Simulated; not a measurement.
# RaHgO2 (BaHgO2-type): the equilibrium volume, part 3 of 4

At what volume is RaHgO2 (BaHgO2-type) free of pressure? The cell was built by placing the elements on the sites of a structure type; the runs don't test whether it is the stable form.

DFT PBE, scalar-relativistic, plane waves, PAW. The steps go on from the part before.

## (6) Volume 26.438 Å³/atom, shape and atoms relaxed (PBE, 6×6×6 mesh)

Contents of input.yaml:

```yaml
crystal:
  lattice:
    - [2.1632243198, 1.2489381433, 6.523656639]
    - [-2.1632243198, 1.2489381433, 6.523656639]
    - [0.0, -2.4978762867, 6.523656639]
  atoms:
    - { symbol: Ra, position: [0.5, 0.5, 0.5] }
    - { symbol: Hg, position: [0.0, 0.0, 0.0] }
    - { symbol: O, position: [0.8989270205, 0.8989270205, 0.8989270205] }
    - { symbol: O, position: [0.1010729795, 0.1010729795, 0.1010729795] }
basis:
  ecutwfc: 600
  ecutrho_ratio: 5
kpoints:
  mp_grid: { grid: [6, 6, 6] }
hamiltonian:
  xc: pbe
scf:
  occupations: { method: gaussian, width: 0.05 }
output:
  forces: true
  stress: true
  eigenvalues: true
relax:
  f_tol: 0.01
  max_steps: 40
  cell: { stress_tol: 0.1, fix: [volume] }
```

Log:

```text
Warning: RAYON_NUM_THREADS=2 ignored (pool sized by the plan → 2); use --threads N
basis.fft_grid_basis auto: the FFT boxes are laid along the combinations [[1, 0, -1], [0, 1, -1], [0, 0, 1]] of the cell's own vectors, 4.326, 4.326 and 6.986 Å long. The dense box has 40×40×64 points. Along the cell's own vectors, as sized, it would have 64×64×64, 2.56 times as many. Of the 12 symmetry operations that the crystal satisfies within crystal.symmetry.tolerance (time reversal apart; of a slab, those that keep its plane) the dense box along the cell's own vectors carries 12, and the one as laid loses 8 of those. basis.fft_grid_basis: typed keeps the cell's own vectors: state it where this run's energies or levels are differenced outside the engine with another run's, or held beside a run that keeps those vectors.
Engine: dft, x86_64-unknown-linux-gnu
Pseudopotentials: kind: paw
Pseudopotential: Ra, paw, valence charge 20, recommended cutoff 540 eV (normal), Ra.paw
Pseudopotential: Hg, paw, valence charge 20, recommended cutoff 420 eV (normal), Hg.paw
Pseudopotential: O, paw, valence charge 6, recommended cutoff 420 eV (normal), O.paw
Functional definition: PBE
  parameter kappa = 0.804
  parameter beta = 0.06672455060314922
  exchange = pbe_x(kappa = kappa, mu = beta*pi^2/3)
  correlation = pbe_c(beta = beta)
Crystal: 4 atoms, lattice volume = 105.751 Å³
Basis set: ecut = 600 eV, 3519 PW (Γ), FFT grids on a1−a3, a2−a3, a3, exchange–correlation on 80×80×128 points (8 copies of the dense FFT grid, shifted against one another)
Bands: 32, of which v1, the nominal top of the filled ones, is band 26 counted from 1 (25 counted from 0)
Symmetry: 12 space group operations
Space group: R-3m (ITA 166), of the structure as read, at distance tolerance 4.7e-5 Å
k-points: 32 of 216
Non-local potential: Ra, projectors of the file, l = 0: 3, l = 1: 3, l = 2: 3, l = 3: 3
Non-local potential: Hg, projectors of the file, l = 0: 3, l = 1: 2, l = 2: 2, l = 3: 1
Non-local potential: O, projectors of the file, l = 0: 2, l = 1: 2, l = 2: 1
PAW form: soft (Blöchl's): semilocal exchange-correlation on the pseudo side does not see the compensation charge
PAW one-centre angular grid: Ra, 590 points (default); XC on 64 Gauss nodes
PAW one-centre angular grid: Hg, 590 points (default); XC on 64 Gauss nodes
PAW one-centre angular grid: O, 110 points (default); XC on 64 Gauss nodes
Initial density: superposition of atomic densities (chi_scale 0.1, normalization cell, long waves kept (reshape's long-wave potential 0.05 eV rms))
Initial wavefunctions: pseudopotential atomic-orbital guess
Functional: x = pbe(κ = 0.804, μ = 0.2195149727645171), c = pbe(β = 0.06672455060314922)
SCF iter   1: F=—  HF=-30312.052812 eV  |F-HF|=—  |Δ(HF+E_count)|=         —  Δρ=7.88e-2  dr2=1.26e1  ethr=3.10e-3  ⟨swp⟩=11.8  Hψ=6099  notcnv=0
preconditioner: auto → Resta (q_TF=auto, 2.424 Å⁻¹)  ε∞=4.6  [insulator: Δε(μ)=1.804 eV  Ē_g=10.809 eV  σ=0.050 eV  W_gap=1.00  n_scr=28 (ndim 8)  ℏωp=20.4 eV  f_vac=0.097  D(μ)=0.00/eV (n_scr^D=0)  ε∞_Penn≈4.6]
SCF iter   2: F=—  HF=-30308.986521 eV  |F-HF|=—  |Δ(HF+E_count)|=    3.07e0  Δρ=3.28e-2  dr2=3.16e0  ethr=3.10e-3  ⟨swp⟩=4.4  Hψ=2258  notcnv=0  defer=44
SCF iter   3: F=—  HF=-30308.126611 eV  |F-HF|=—  |Δ(HF+E_count)|=   8.60e-1  Δρ=2.55e-2  dr2=8.98e-1  ethr=3.10e-3  ⟨swp⟩=4.9  Hψ=2054  notcnv=0  defer=43
SCF iter   4: F=—  HF=-30307.849737 eV  |F-HF|=—  |Δ(HF+E_count)|=   2.77e-1  Δρ=6.00e-3  dr2=9.65e-2  ethr=1.73e-3  ⟨swp⟩=3.9  Hψ=1857  notcnv=0  defer=45
SCF iter   5: F=—  HF=-30307.830685 eV  |F-HF|=—  |Δ(HF+E_count)|=   1.91e-2  Δρ=2.57e-3  dr2=1.06e-2  ethr=1.86e-4  ⟨swp⟩=5.3  Hψ=2002  notcnv=0  defer=41
SCF iter   6: F=—  HF=-30307.835159 eV  |F-HF|=—  |Δ(HF+E_count)|=   4.47e-3  Δρ=8.61e-4  dr2=1.00e-3  ethr=2.04e-5  ⟨swp⟩=2.1  Hψ=1843  notcnv=0  defer=43
SCF iter   7: F=—  HF=-30307.836187 eV  |F-HF|=—  |Δ(HF+E_count)|=   1.03e-3  Δρ=2.05e-4  dr2=4.41e-5  ethr=1.93e-6  ⟨swp⟩=2.0  Hψ=1560  notcnv=0  defer=42
SCF iter   8: F=—  HF=-30307.836289 eV  |F-HF|=—  |Δ(HF+E_count)|=   1.02e-4  Δρ=4.65e-5  dr2=2.30e-6  ethr=8.47e-8  ⟨swp⟩=2.1  Hψ=1467  notcnv=0  defer=42
SCF iter   9: F=-30307.836297 eV  HF=-30307.836296 eV  |F-HF|=3.91e-7  |Δ(HF+E_count)|=   7.36e-6  Δρ=9.28e-6  dr2=9.57e-8  ethr=1.92e-10  ⟨swp⟩=14.2  Hψ=7502  notcnv=0
SCF 1 converged in 9 iterations: F = -30307.836297 eV  dr2 = 9.57e-8
relax step   1: F+E_penalty+E_count = -30307.83629685 eV  Δ(F+E_penalty+E_count) = +0.000e0 eV  max|allowed force component| = 4.487e-2 eV/Å  Δτ_max = 0.0000 Å  P = +0.120 GPa  Ω = 105.751 Å³  fix = [volume]  reactions: volume +0.120 GPa  (9 SCF iters, dr2 threshold 1.00e-7 eV, accepted)
[... 10 lines left out ...]
relax step   2: F+E_penalty+E_count = -30307.83663686 eV  Δ(F+E_penalty+E_count) = -3.400e-4 eV  max|allowed force component| = 2.735e-2 eV/Å  Δτ_max = 0.0058 Å  P = +0.010 GPa  Ω = 105.751 Å³  energy of the carried Pulay correction = +1.904e-18 eV  fix = [volume]  reactions: volume +0.010 GPa  (5 SCF iters, dr2 threshold 2.71e-7 eV, accepted)
[... 8 lines left out ...]
relax step   3: F+E_penalty+E_count = -30307.83665462 eV  Δ(F+E_penalty+E_count) = -1.777e-5 eV  max|allowed force component| = 2.470e-2 eV/Å  Δτ_max = 0.0039 Å  P = -0.029 GPa  Ω = 105.751 Å³  energy of the carried Pulay correction = -2.856e-18 eV  fix = [volume]  reactions: volume -0.029 GPa  (5 SCF iters, dr2 threshold 4.67e-8 eV, accepted)
[... 7 lines left out ...]
relax step   4: F+E_penalty+E_count = -30307.83668432 eV  Δ(F+E_penalty+E_count) = -2.970e-5 eV  max|allowed force component| = 8.552e-5 eV/Å  Δτ_max = 0.0015 Å  P = -0.006 GPa  Ω = 105.751 Å³  energy of the carried Pulay correction = -2.856e-18 eV  fix = [volume]  reactions: volume -0.006 GPa  (4 SCF iters, dr2 threshold 3.81e-8 eV, accepted)
[... 10 lines left out ...]
relax step   5: F+E_penalty+E_count = -30307.83668824 eV  Δ(F+E_penalty+E_count) = -3.916e-6 eV  max|allowed force component| = 6.924e-5 eV/Å  Δτ_max = 0.0000 Å  P = -0.006 GPa  Ω = 105.751 Å³  fix = [volume]  reactions: volume -0.006 GPa  stress off target by 1.83e-3 GPa on what of the cell is left free  SCF on the basis re-selected at this cell (its energy is not comparable with the rows above)  (5 SCF iters)
basis re-selected at this cell: Δ(F+E_penalty+E_count) = -3.916e-6 eV, ΔP = +0.000 GPa vs the last step (what re-selecting the basis moved, of the pressure what is left beyond the Pulay correction that the steps carried, after the strain that the cell walked since its last selection, with what the two solves' SCF thresholds leave and, on support functions, any second-order correction that the steps lacked; it is no measure of the basis error at this ecutwfc). This SCF's stress stands 1.83e-3 GPa from its target on what of the cell is left free (relax.cell.stress_tol is 1.00e-1 GPa) and its largest allowed force component is 6.92e-5 eV/Å (relax.f_tol is 1.00e-2 eV/Å): within both
SCF converged after 5 iterations
Free energy (F): -30307.836688 eV
Harris-Foulkes:  -30307.836688 eV  (|F-HF|=5.01e-8)
Internal energy: -30307.836688 eV  (E = F + TS)
E sigma→0 (E₀):  -30307.836688 eV
Fermi energy:    7.844594 eV
--- Per-component energies (eV) ---
  E_band       = -1111.717064
  E_kinetic    = 1276.496209
  E_local      = -7350.021279  (includes V_loc(G=0)·N_el)
  E_nonlocal   = 653.438619
  E_hartree    = 2943.245037
  E_xc         = -966.981150
  E_vxc        = -645.917362  (∫ρ·V_xc dr)
  E_paw        = -21687.033513  (= ΣΔE_a)
  E_vpaw       = -932.204380  (= ΣTr[D̂ρ^β])
  E_aug_tail   = 0.000621  (compensation charges beyond the density's cutoff)
  E_ewald      = -5176.981232
  E_smearing   = -0.000000  (= −TS)
  E_closure    = 0.000000  (closes the sum)
  Σ components = -30307.836688   (vs F -30307.836688, Δ=0.00e0)
--- Forces (eV/Å), atoms counted from 1 ---
  atom   1  Ra     0.00000000     0.00000000     0.00000000
  atom   2  Hg    -0.00000000     0.00000000     0.00000000
  atom   3  O      0.00000000    -0.00000000     0.00006924
  atom   4  O     -0.00000000     0.00000000    -0.00006924
  max |Σ_I F_I| component: 4.63e-18 eV/Å
--- Stress (GPa, compression-positive) ---
       -0.006555       0.000000       0.000000
        0.000000      -0.006555      -0.000000
        0.000000      -0.000000      -0.003809
  P = ⅓ Tr σ = -0.0056 GPa (-0.056 kbar)
--- Band table (eV; the first three rows and the last of 32) ---
  k-point 0: bands = ["-107.2466", "-55.8087", "-55.6246", "-55.6246", "-54.2878", "-54.2742", "-54.2742", "-54.2504", "-54.2504", "-20.3525", "-9.7423", "-9.2701", "-1.9859", "-1.8523", "-1.8523", "0.1330", "0.6612", "0.6612", "1.0353", "1.0353", "2.7306", "4.7924", "5.8218", "5.8218", "5.8298", "5.8298", "8.9179", "13.2955", "13.4700", "13.7968", "13.7968", "14.0313"]
[... 3 lines left out ...]
--- Relaxed structure (4 steps of the walk, 4 accepted, 1 SCFs on fresh bases) ---
  F+E_penalty+E_count = -30307.83668824 eV   max|allowed force component| = 6.924e-5 eV/Å   (the final SCF, on the basis selected at the relaxed cell)
  cell:  # Å, volume = 105.7511 Å³
    - [2.1596368010837574, 1.2468668884408074, 6.545348415073451]
    - [-2.1596368010837574, 1.2468668884408074, 6.545348415073451]
    - [-8.038183390285766e-34, -2.493733776931782, 6.545348415063896]
  atoms:
    - { symbol: Ra, position: [0.5000000000000001, 0.5000000000000001, 0.49999999999999994] }
    - { symbol: Hg, position: [8.309773433110108e-21, 8.309773433110387e-21, 8.309773432549134e-21] }
    - { symbol: O, position: [0.899101054072876, 0.899101054072876, 0.8991010540728758] }
    - { symbol: O, position: [0.100898945927124, 0.100898945927124, 0.10089894592712399] }
```

Run time: 37 s. Hardware: 2 threads of an x86-64 CPU, shared host; peak memory 0.75 GiB.

The steps of the relaxation:

| step | energy from step 1 (meV/atom) | largest force component (eV/Å) | pressure (GPa) | volume (Å³/atom) |
| --- | --- | --- | --- | --- |
| 1 | 0.0 | 0.045 | 0.12 | 26.438 |
| 2 | -0.1 | 0.027 | 0.01 | 26.438 |
| 3 | -0.1 | 0.025 | -0.03 | 26.438 |
| 4 | -0.1 | 0.000 | -0.01 | 26.438 |
| 5 | -0.1 | 0.000 | -0.01 | 26.438 |

Step 1 is the start. Step 5 repeats the geometry before it on a plane-wave basis chosen anew for the final cell, which leaves the energy as it was.

Read off: volume 26.438 Å³/atom, pressure -0.01 GPa, gap on the mesh 2.15 eV.

(Part 3 of 4 ends here.)
